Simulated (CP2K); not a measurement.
**BCl2H4NSSi (SMILES NB(Cl)[SiH](S)Cl): PM6**

Aim: energy and forces of BCl2H4NSSi. 

The calculation is run with CP2K 2026.2.

**1. The molecule**

BCl2H4NSSi has 10 atoms, charge 0, and is taken as a singlet. As SMILES, `NB(Cl)[SiH](S)Cl`. The shape comes from a force field and isn't a relaxed structure.

Bond lengths: N1–B2 1.553 Å, B2–Cl3 1.815 Å, B2–Si4 1.895 Å, Si4–S5 2.133 Å, Si4–Cl6 2.103 Å, N1–H7 1.061 Å, N1–H8 0.992 Å, Si4–H9 1.518 Å, S5–H10 1.429 Å. Some angles: N1–B2–Cl3 117.9°, N1–B2–Si4 124.9°, Cl3–B2–Si4 117.2°, B2–Si4–S5 112.1°, B2–Si4–Cl6 111.5°, S5–Si4–Cl6 110.1°, B2–N1–H7 103.7°, B2–N1–H8 106.2°, B2–Si4–H9 109.8°, S5–Si4–H9 108.1°.

**2. Energy and gradient at PM6**

calc.py

```python
import numpy as np
from ase import Atoms
from ase.calculators.cp2k import CP2K

atoms = Atoms(['N', 'B', 'Cl', 'Si', 'S', 'Cl', 'H', 'H', 'H', 'H'],
              positions=[(0.500500, -2.029300, -0.452700),
                         (0.663600, -0.546700, -0.019400),
                         (2.338400, 0.051400, 0.345000),
                         (-0.755500, 0.699100, 0.143300),
                         (-0.534900, 2.344600, -1.195400),
                         (-0.946100, 1.394200, 2.118700),
                         (-0.545300, -2.136000, -0.596400),
                         (0.786000, -2.578100, 0.322900),
                         (-2.076000, 0.016100, -0.162200),
                         (0.652400, 2.733600, -0.501100)])
atoms.set_cell([14.4, 15.3, 13.3])
atoms.center()
inp = """
&FORCE_EVAL
 METHOD QS
 &DFT
  &QS
   METHOD PM6
   EPS_DEFAULT 1.0E-10
   &SE
    &COULOMB
     CUTOFF [angstrom] 50
     RC_RANGE [angstrom] 0
    &END COULOMB
    &EXCHANGE
     CUTOFF [angstrom] 50
     RC_RANGE [angstrom] 0
    &END EXCHANGE
   &END SE
  &END QS
  &POISSON
   PERIODIC NONE
   POISSON_SOLVER ANALYTIC
  &END POISSON
  &SCF
   SCF_GUESS ATOMIC
   EPS_SCF 1.0E-07
   MAX_SCF 50
   &OT
    MINIMIZER DIIS
    PRECONDITIONER FULL_ALL
   &END OT
   &OUTER_SCF
    EPS_SCF 1.0E-07
    MAX_SCF 10
   &END OUTER_SCF
  &END SCF
  &PRINT
   &MOMENTS
    PERIODIC F
    REFERENCE COM
    MAX_MOMENT 1
   &END MOMENTS
   &MO_CUBES
    NLUMO 1
    NHOMO -1
    WRITE_CUBE F
   &END MO_CUBES
   &HIRSHFELD OFF
   &END HIRSHFELD
  &END PRINT
 &END DFT
 &SUBSYS
 &END SUBSYS
&END FORCE_EVAL
"""
calc = CP2K(command="cp2k.psmp -s", label="calc", inp=inp, basis_set=None, basis_set_file=None, potential_file=None, pseudo_potential=None, xc=None, cutoff=None, max_scf=None, charge=None, uks=False,
            force_eval_method=None, print_level="LOW", poisson_solver=None, stress_tensor=False)
atoms.calc = calc
e = atoms.get_potential_energy()
f = atoms.get_forces()
print(f"energy = {e:.6f} eV")
print("forces (eV/angstrom):")
for s, v in zip(atoms.get_chemical_symbols(), f):
    print(f"{s:2s} {v[0]:10.5f} {v[1]:10.5f} {v[2]:10.5f}")
```

Command:

```sh
$ OMP_NUM_THREADS=1 python calc.py
```

Log:

```text
energy = -1047.501470 eV
forces (eV/angstrom):
N    -1.20856    3.70529    1.17828
B     2.17958   -3.51043   -0.98699
Cl   -0.77803   -0.61574   -0.14491
Si   -2.91627    1.89114    0.30566
S     1.30488    0.01344    0.85370
Cl    0.17441   -0.40853   -0.39883
H     1.18260   -0.41900   -0.02240
H     0.44192   -0.78209   -0.03598
H     0.68390    0.29720    0.10748
H    -1.06443   -0.17128   -0.85600
```

calc.out, cut to the lines that bear on the results:

```text
CP2K| version string:                                       CP2K version 2026.2
[...]
 GLOBAL| Method name                                                        CP2K
[...]
 GLOBAL| Run type                                                   ENERGY_FORCE
[...]
 *** WARNING in qs_kind_types.F:2264 :: Information provided in the input ***
 *** file regarding BASIS for KIND <N> will be ignored!                   ***
 *** WARNING in qs_kind_types.F:2264 :: Information provided in the input ***
 *** file regarding BASIS for KIND <B> will be ignored!                   ***
[...]
 *** WARNING in qs_kind_types.F:2264 :: Information provided in the input ***
 *** file regarding BASIS for KIND <Si> will be ignored!                  ***
 *** WARNING in qs_kind_types.F:2264 :: Information provided in the input ***
 *** file regarding BASIS for KIND <S> will be ignored!                   ***
 *** WARNING in qs_kind_types.F:2264 :: Information provided in the input ***
 *** file regarding BASIS for KIND <H> will be ignored!                   ***
[...]
                             - Atoms:                                         10
[...]
                             - Spherical basis functions:                     48
[...]
 Number of electrons:                                                         36
[...]
     1 OT DIIS     0.15E+00    0.0     0.23335993       -33.8119221567 -3.38E+01
[...]
    12 OT DIIS     0.15E+00    0.0     0.00000008       -38.4949723877 -4.46E-12
  *** SCF run converged in    12 steps ***
  Core-core repulsion energy [eV]:                           2353.60373250175371
  Core Hamiltonian energy [eV]:                             -1640.13819318340325
  Two-electron integral energy [eV]:                        -3521.93401901742072
  Electronic energy [eV]:                                   -3401.10520269211338
  Total energy [eV]:                                        -1047.50147019036012
  Atomic reference energy [eV]:                              1045.38193863423044
  Heat of formation [kcal/mol]:                               -48.87756270390665
[...]
 SE_DIPOLE| Moment [Debye]          1.53120964       1.57505359      -0.64226260
 SE_DIPOLE| Derivative [a.u.]       0.00000000       0.00000000       0.00000000
[...]
 ENERGY| Total FORCE_EVAL ( QS ) energy [hartree]            -38.494972387742742
[...]
```

Wall time 1.4 s (1 thread of Arm Neoverse V1, shared host).

**3. Results**

At PM6:

```
         quantity           value
     total energy    -38.49497 Eh
    dipole moment          2.29 D
heat of formation  -48.9 kcal/mol
```
